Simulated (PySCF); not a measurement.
# Sn2O2F4: NMR shieldings

Wanted: NMR shieldings for Sn2O2F4.

Computed with PySCF 2.14.0 and routines of our own; the level stands in each step. Atoms count from 0.

## Step 1: The system as given

8 atoms, charge 0, multiplicity 1; geometry from: GFN2-xTB.

## Step 2: Optimising the geometry at PBE0-D3(BJ)/def2-SVP

The job: settings as JSON, then the geometry in Å.

```
{"job": {"xc": "PBE0", "basis": "def2-SVP", "d3": "d3bj", "grid": 1, "maxiter": 30, "shake": 0.03, "kind": "geom"}, "charge": 0, "multiplicity": 1}
Sn    -0.555480    -0.540100     1.202820
F     -1.523050    -2.123690     1.362290
F     -0.718070     0.475890     2.788070
O      1.249770    -0.578720     0.356580
Sn     0.607690     0.443050    -1.221980
F      0.642550    -0.463610    -2.824180
F      1.539220     2.100790    -1.364150
O     -1.104400     0.600730    -0.383150
```

On the command line:

```console
$ OMP_NUM_THREADS=1 python heavy_run.py task.json out
```

The driver reads the jobs from task.json and runs them one after another.

The log of the run:

```text
step   0  E = -977.56105547  max force = 0.038777
step   1  E = -977.56863967  max force = 0.013119
step   2  E = -977.57020042  max force = 0.004355
step   3  E = -977.57085521  max force = 0.005423
step   4  E = -977.57097876  max force = 0.002284
step   5  E = -977.57103680  max force = 0.001218
step   6  E = -977.57104831  max force = 0.000684
step   7  E = -977.57105035  max force = 0.000481
step   8  E = -977.57104779  max force = 0.000294
step   9  E = -977.57104637  max force = 0.000235
optimisation converged
```

Wall time 2 min (1 thread of Arm Neoverse V2, shared host); peak memory 0.51 GiB.

Step by step:

```
step  energy from step 0 (eV)  largest force component (eV/Å)
   0                   0.0000                          1.9940
   1                  -0.2064                          0.6746
   2                  -0.2488                          0.2239
   3                  -0.2667                          0.2789
   4                  -0.2700                          0.1174
   5                  -0.2716                          0.0626
   6                  -0.2719                          0.0352
   7                  -0.2720                          0.0247
   8                  -0.2719                          0.0151
   9                  -0.2719                          0.0121
```

Distances of close pairs at the start and the end, largest changes first:

```
   bond  before (Å)  after (Å)  change (Å)
 Sn4–O7       1.913      1.997      +0.084
 Sn4–F5       1.841      1.908      +0.067
Sn0–Sn4       2.863      2.916      +0.053
 Sn0–F1       1.863      1.908      +0.046
 Sn0–O7       2.029      1.996      -0.033
 Sn0–F2       1.890      1.908      +0.018
 O3–Sn4       1.987      1.996      +0.009
 Sn0–O3       1.994      1.997      +0.003
```

The final coordinates are the input of the step that follows.

```csv
at the end point,value
point group (found at 0.08 Å tolerance),D2h
"rotational constants (GHz, main isotopes)","2.190, 0.461, 0.418"
dipole moment (D),0.01
```

## Step 3: NMR shieldings: PBE0/pcSseg-1 Sn:us-x2c-TZVPall-2c, spin–orbit

The job: settings as JSON, then the geometry in Å.

```
{"job": {"kind": "hnmr", "xc": "PBE0", "basis": {"default": "pcSseg-1", "Sn": "us-x2c-TZVPall-2c"}, "rel": "so"}, "charge": 0, "multiplicity": 1}
Sn    -0.635693    -0.499210     1.198037
F     -1.574631    -2.141762     1.446434
F     -0.752458     0.352070     2.901734
O      1.177149    -0.619922     0.369406
Sn     0.670796     0.479536    -1.218187
F      0.782569    -0.380066    -2.917776
F      1.611590     2.119565    -1.476229
O     -1.141091     0.604128    -0.387120
```

Method: PBE0/pcSseg-1 Sn:us-x2c-TZVPall-2c GIAO NMR shielding, X2C with spin-orbit coupling, screened-nuclear two-electron part, Gaussian nuclei, gas phase.

The log of the run:

```text
spin-free SCF
coarse grid: 47616 points
cycle   1  E = -12901.8906200375  dE =  3.417e-01  |g| = 1.518e+00  |ddm| = 2.397e+02
cycle   2  E = -12901.0188689190  dE =  8.718e-01  |g| = 2.733e+00  |ddm| = 3.029e+00
cycle   3  E = -12902.2871915424  dE = -1.268e+00  |g| = 1.183e-01  |ddm| = 1.982e+00
cycle   4  E = -12902.2859545488  dE =  1.237e-03  |g| = 1.349e-01  |ddm| = 1.453e-01
cycle   5  E = -12902.2888804964  dE = -2.926e-03  |g| = 2.647e-02  |ddm| = 9.012e-02
cycle   6  E = -12902.2889770817  dE = -9.659e-05  |g| = 2.833e-03  |ddm| = 1.604e-02
cycle   7  E = -12902.2889782771  dE = -1.195e-06  |g| = 7.906e-04  |ddm| = 2.048e-03
final grid: 96920 points
cycle   8  E = -12902.2855010570  dE = -1.465e-06  |g| = 2.551e-03  |ddm| = 2.316e-03
cycle   9  E = -12902.2854961875  dE =  4.869e-06  |g| = 5.393e-03  |ddm| = 4.767e-03
cycle  10  E = -12902.2855016820  dE = -5.494e-06  |g| = 7.742e-04  |ddm| = 3.968e-03
cycle  11  E = -12902.2855017905  dE = -1.085e-07  |g| = 2.111e-04  |ddm| = 5.643e-04
cycle  12  E = -12902.2855017945  dE = -4.042e-09  |g| = 4.768e-05  |ddm| = 1.579e-04
converged SCF energy = -12902.2855017945
two-component SCF
cycle   1  E = -12900.9895844613  dE = -1.290e+04  |FDS-SDF| = 6.310e+01
cycle   2  E = -12903.9391038454  dE = -2.950e+00  |FDS-SDF| = 4.555e-01
cycle   3  E = -12903.9399328761  dE = -8.290e-04  |FDS-SDF| = 1.213e-02
cycle   4  E = -12903.9399404944  dE = -7.618e-06  |FDS-SDF| = 5.830e-03
cycle   5  E = -12903.9399420291  dE = -1.535e-06  |FDS-SDF| = 2.345e-03
cycle   6  E = -12903.9399427805  dE = -7.514e-07  |FDS-SDF| = 8.192e-04
cycle   7  E = -12903.9399429402  dE = -1.597e-07  |FDS-SDF| = 2.493e-04
cycle   8  E = -12903.9399429640  dE = -2.376e-08  |FDS-SDF| = 1.588e-04
cycle   9  E = -12903.9399429723  dE = -8.298e-09  |FDS-SDF| = 4.618e-05
converged, E = -12903.9399429723

Field gradients (au) and densities at the nuclei (bohr^-3)
atom        Vxx        Vyy        Vzz        centre      nuclear mean
  0 Sn     0.3956     1.1165    -1.5121     174457.574     173247.164
  1 F     -0.8501    -0.9479     1.7980        407.273        407.272
  2 F     -0.8495    -0.9473     1.7968        407.273        407.272
  3 O     -0.0159    -1.1297     1.1455        282.819        282.818
  4 Sn     0.3932     1.1189    -1.5121     174457.575     173247.164
  5 F     -0.8487    -0.9465     1.7952        407.272        407.271
  6 F     -0.8507    -0.9488     1.7994        407.273        407.272
  7 O     -0.0155    -1.1301     1.1456        282.819        282.818
without picture change
  0 Sn                          -1.6844                    356096.347
  4 Sn                          -1.6844                    356096.349

Core orbital energies (eV)
atom   shell        mean    spread
  0 Sn 1s       -29056.767   0.000
  0 Sn 2s        -4411.969   0.000
  0 Sn 3s         -863.647   0.000
  0 Sn 4s         -143.214   0.000
  0 Sn 2p1/2     -4118.119   0.000
  0 Sn 2p3/2     -3887.943   0.017
  0 Sn 3p1/2      -744.093   0.000
  0 Sn 3p3/2      -701.610   0.053
  0 Sn 4p1/2      -102.994   0.000
  0 Sn 4p3/2       -95.339   0.066
  0 Sn 3d3/2      -490.797   0.051
  0 Sn 3d5/2      -482.192   0.066
  0 Sn 4d3/2       -32.038   0.018
  0 Sn 4d5/2       -30.987   0.120
  4 Sn 1s       -29056.768   0.000
  4 Sn 2s        -4411.970   0.000
  4 Sn 3s         -863.649   0.000
  4 Sn 4s         -143.215   0.000
  4 Sn 2p1/2     -4118.120   0.000
  4 Sn 2p3/2     -3887.944   0.017
  4 Sn 3p1/2      -744.094   0.000
  4 Sn 3p3/2      -701.611   0.053
  4 Sn 4p1/2      -102.995   0.000
  4 Sn 4p3/2       -95.340   0.066
  4 Sn 3d3/2      -490.798   0.051
  4 Sn 3d5/2      -482.193   0.066
  4 Sn 4d3/2       -32.039   0.018
  4 Sn 4d5/2       -30.988   0.120

Shielding tensors (ppm)
atom      isotropic    diamagn.    paramagn.     s11        s22        s33       span
  0 Sn     3833.49     4737.13     -903.64    3706.00    3780.00    4014.47     308.46
  1 F       339.75      470.97     -131.23     281.24     293.16     444.84     163.60
  2 F       339.71      470.99     -131.28     281.29     293.05     444.79     163.50
  3 O       123.07      394.55     -271.48     -81.19     126.88     323.52     404.71
  4 Sn     3833.55     4737.12     -903.58    3705.88    3780.18    4014.58     308.70
  5 F       339.67      470.97     -131.30     281.26     293.02     444.73     163.47
  6 F       339.80      470.95     -131.14     281.37     293.16     444.88     163.51
  7 O       122.94      394.50     -271.56     -81.38     126.77     323.43     404.81
```

Run time: 10 min. Hardware: 1 thread of Arm Neoverse V2, shared host; peak memory 1.9 GiB.

From this job:

```
                       quantity       value
energy from spin-orbit coupling  -1.6544 Eh
```

## Step 4: NMR shieldings: PBE0/pcSseg-1 Sn:us-x2c-TZVPall-2c, spin-free

Settings changed since step 3:

```diff
@@ -1,2 +1,2 @@
-{"job": {"kind": "hnmr", "xc": "PBE0", "basis": {"default": "pcSseg-1", "Sn": "us-x2c-TZVPall-2c"}, "rel": "so"}, "charge": 0, "multiplicity": 1}
+{"job": {"kind": "hnmr", "xc": "PBE0", "basis": {"default": "pcSseg-1", "Sn": "us-x2c-TZVPall-2c"}, "rel": "sf"}, "charge": 0, "multiplicity": 1}
 Sn    -0.635693    -0.499210     1.198037
```

With the program's defaults for keys left out, this is: PBE0/pcSseg-1 Sn:us-x2c-TZVPall-2c GIAO NMR shielding, spin-free X2C, Gaussian nuclei, gas phase.

The log of the run:

```text
spin-free SCF
coarse grid: 47616 points
cycle   1  E = -12901.8906200375  dE =  3.417e-01  |g| = 1.518e+00  |ddm| = 2.397e+02
cycle   2  E = -12901.0188689190  dE =  8.718e-01  |g| = 2.733e+00  |ddm| = 3.029e+00
cycle   3  E = -12902.2871915424  dE = -1.268e+00  |g| = 1.183e-01  |ddm| = 1.982e+00
cycle   4  E = -12902.2859545488  dE =  1.237e-03  |g| = 1.349e-01  |ddm| = 1.453e-01
cycle   5  E = -12902.2888804964  dE = -2.926e-03  |g| = 2.647e-02  |ddm| = 9.012e-02
cycle   6  E = -12902.2889770817  dE = -9.659e-05  |g| = 2.833e-03  |ddm| = 1.604e-02
cycle   7  E = -12902.2889782771  dE = -1.195e-06  |g| = 7.906e-04  |ddm| = 2.048e-03
final grid: 96920 points
cycle   8  E = -12902.2855010570  dE = -1.465e-06  |g| = 2.551e-03  |ddm| = 2.316e-03
cycle   9  E = -12902.2854961875  dE =  4.869e-06  |g| = 5.393e-03  |ddm| = 4.767e-03
cycle  10  E = -12902.2855016820  dE = -5.494e-06  |g| = 7.742e-04  |ddm| = 3.968e-03
cycle  11  E = -12902.2855017905  dE = -1.085e-07  |g| = 2.111e-04  |ddm| = 5.643e-04
cycle  12  E = -12902.2855017945  dE = -4.042e-09  |g| = 4.768e-05  |ddm| = 1.579e-04
converged SCF energy = -12902.2855017945
check of the scalar solution
cycle   1  E = -12902.2855017945  dE = -1.290e+04  |FDS-SDF| = 5.727e+00
cycle   2  E = -12902.2871984427  dE = -1.697e-03  |FDS-SDF| = 3.321e-03
cycle   3  E = -12902.2871984429  dE = -2.110e-10  |FDS-SDF| = 1.377e-04
cycle   4  E = -12902.2871984406  dE =  2.252e-09  |FDS-SDF| = 1.616e-04
cycle   5  E = -12902.2871984448  dE = -4.151e-09  |FDS-SDF| = 3.794e-05
converged, E = -12902.2871984448

Field gradients (au) and densities at the nuclei (bohr^-3)
atom        Vxx        Vyy        Vzz        centre      nuclear mean
  0 Sn     0.3947     1.1157    -1.5104     174357.090     173146.680
  1 F     -0.8487    -0.9466     1.7953        407.272        407.271
  2 F     -0.8481    -0.9460     1.7941        407.272        407.271
  3 O     -0.0164    -1.1278     1.1442        282.818        282.817
  4 Sn     0.3923     1.1181    -1.5104     174357.091     173146.681
  5 F     -0.8473    -0.9451     1.7924        407.272        407.271
  6 F     -0.8493    -0.9474     1.7967        407.272        407.271
  7 O     -0.0160    -1.1282     1.1443        282.818        282.817
without picture change
  0 Sn                          -1.6842                    356108.747
  4 Sn                          -1.6842                    356108.749

Core orbital energies (eV)
atom   shell        mean    spread
  0 Sn 1s       -29058.288   0.000
  0 Sn 2s        -4412.268   0.000
  0 Sn 3s         -863.716   0.000
  0 Sn 4s         -143.227   0.000
  0 Sn 2p        -3961.926   0.030
  0 Sn 3p         -715.293   0.091
  0 Sn 4p          -97.799   0.115
  0 Sn 3d         -485.659   0.073
  0 Sn 4d          -31.409   0.206
  4 Sn 1s       -29058.289   0.000
  4 Sn 2s        -4412.269   0.000
  4 Sn 3s         -863.717   0.000
  4 Sn 4s         -143.228   0.000
  4 Sn 2p        -3961.927   0.030
  4 Sn 3p         -715.294   0.091
  4 Sn 4p          -97.800   0.115
  4 Sn 3d         -485.660   0.073
  4 Sn 4d          -31.411   0.206

Shielding tensors (ppm)
atom      isotropic    diamagn.    paramagn.     s11        s22        s33       span
  0 Sn     2930.37     5134.05    -2203.68    2823.44    2881.50    3086.18     262.74
  1 F       334.77      470.81     -136.05     276.72     287.23     440.35     163.63
  2 F       334.73      470.83     -136.09     276.78     287.11     440.31     163.52
  3 O       115.74      394.07     -278.33     -89.50     121.31     315.42     404.91
  4 Sn     2930.41     5134.04    -2203.63    2823.30    2881.66    3086.25     262.95
  5 F       334.70      470.81     -136.11     276.76     287.09     440.24     163.49
  6 F       334.82      470.79     -135.97     276.85     287.22     440.39     163.54
  7 O       115.62      394.03     -278.41     -89.68     121.21     315.33     405.01
```

Wall time 3 min (1 thread of Arm Neoverse V2, shared host); peak memory 1.6 GiB.

## Step 5: Shieldings side by side

```
                                                   run     Sn4     Sn0     O7     O3     F6     F1     F2    time
step 3, PBE0/pcSseg-1 Sn:us-x2c-TZVPall-2c, spin–orbit  3833.5  3833.5  122.9  123.1  339.8  339.7  339.7  10 min
 step 4, PBE0/pcSseg-1 Sn:us-x2c-TZVPall-2c, spin-free  2930.4  2930.4  115.6  115.7  334.8  334.8  334.7   3 min
```

## Step 6: What came out

```
                                                                                quantity                                                                                   value
                                                                             point group                                                                                     D2h
                                                    rotational constants (main isotopes)                                                                    2.19, 0.46, 0.42 GHz
energy from spin-orbit coupling (step 3, PBE0/pcSseg-1 Sn:us-x2c-TZVPall-2c, spin–orbit)                                                                              -1.6544 Eh
                     shieldings (step 3, PBE0/pcSseg-1 Sn:us-x2c-TZVPall-2c, spin–orbit)  Sn0 3833.5, F1 339.7, F2 339.7, O3 123.1, Sn4 3833.5, F5 339.7, F6 339.8, O7 122.9 ppm
                      shieldings (step 4, PBE0/pcSseg-1 Sn:us-x2c-TZVPall-2c, spin-free)  Sn0 2930.4, F1 334.8, F2 334.7, O3 115.7, Sn4 2930.4, F5 334.7, F6 334.8, O7 115.6 ppm
```

What this shows: The start was shaken at random, so part of the energy gained undoes that. The optimisation took 9 steps and gained 0.272 eV; among the close pairs (by a distance rule), Sn4–O7 changed most, from 1.913 to 1.997 Å. No frequency check was run at this level, so the end point may be a saddle. A contracted two-component basis is stiff near heavy nuclei, so the absolute shieldings of the heavy atoms from it are rough. Sn4 (with its equivalent atoms) moves most between the runs, by 903 ppm; the labels say what changes from run to run.
